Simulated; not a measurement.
# CdTe: the cost of one run

Program: an electronic-structure code. Level of theory: DFT PBE+D3(BJ), scalar-relativistic, plane waves, PAW. These are calculated values, not measurements.

5 further runs of the same task are left out: 5 set aside as unsound or not needed. Runs told in other sessions of the task aren't counted.

## (1) Starting point

Symmetry: P-3m1, No. 164, trigonal system. The conventional cell has a = 4.680 Å, b = 4.680 Å, c = 18.560 Å, α = 90.00°, β = 90.00°, γ = 120.00°. Cd (site symmetry 3m) is surrounded by 4 Te at 2.86 to 3.01 Å. Around Te (site symmetry 3m) lie 4 Cd at 2.86 to 3.01 Å.

Coordinates:

```xyz
4
Lattice="4.6795 0.0000 0.0000 -2.3398 4.0526 0.0000 0.0000 0.0000 18.5599" Properties=species:S:1:pos:R:3 pbc="T T T"
Cd    0.0000    2.7017    5.4432
Te    2.3398    1.3509    4.5000
Cd    2.3398    1.3509    7.5134
Te    0.0000    2.7017    8.4567
```

This is the geometry at the first point of the grid.

## (2) Setting up the map

Atoms count from 1 in the order of the input.

The upper layer of a bilayer is slid over the lower one; relaxed at each slide: the heights of all atoms; the origin of the map has Te4 above Cd1.

- slide of the upper layer along the first cell vector, from Te4 above Cd1: 9 values from 0.000 to 0.889, periodic
- slide of the upper layer along the second cell vector, from Te4 above Cd1: 9 values from 0.000 to 0.889, periodic

Relaxed at each point: the heights of all atoms. Points are written as (first, second).

The two vectors of the plane (Å): (4.679, 0.000, 0.000); (-2.340, 4.053, 0.000).

## (3) Grid point (2/9, 4/9) of the map's two axes

The input, input.yaml:

```yaml
crystal:
  lattice:
    - [4.6795477151, 0.0, 0.0]
    - [-2.3397738575, 4.0526071995, 0.0]
    - [0.0, 0.0, 18.5598975705]
  atoms:
    - { symbol: Cd, position: [0.3333333333, 0.6666666667, 0.2830213505] }
    - { symbol: Te, position: [0.6666666667, 0.3333333333, 0.2424582346] }
    - { symbol: Cd, position: [0.8888888889, 0.7777777778, 0.4209936357] }
    - { symbol: Te, position: [0.5555555556, 1.1111111111, 0.4615500536] }
basis:
  ecutwfc: 420
kpoints:
  mp_grid: { grid: [6, 6, 1] }
hamiltonian:
  xc: pbe
  pseudopotentials: { kind: paw, paw: { folder: soft_1 } }
  dispersion: d3bj
scf:
  occupations: { method: gaussian, width: 0.05 }
output:
  forces: true
  eigenvalues: true
relax:
  adjacent_minimum: "off"
  f_tol: 0.003
  max_steps: 20
  constraints: [{ site: 1 }, { sites: [0, 2, 3], fix: xy }]
efield:
  axis: 3
  dipole_correction: true
  ramp_width: 0.04
```

Launch:

```bash
> dft run input.yaml --threads 1 --pin off --max-ram 3072MiB --backend cpu --events-out ev --progress --plain --runs-dir out
```

What time and memory should one allow on 1 thread of AMD EPYC 9R45 (Zen 5), shared host?

About 34 s, with a peak of 0.61 GiB.
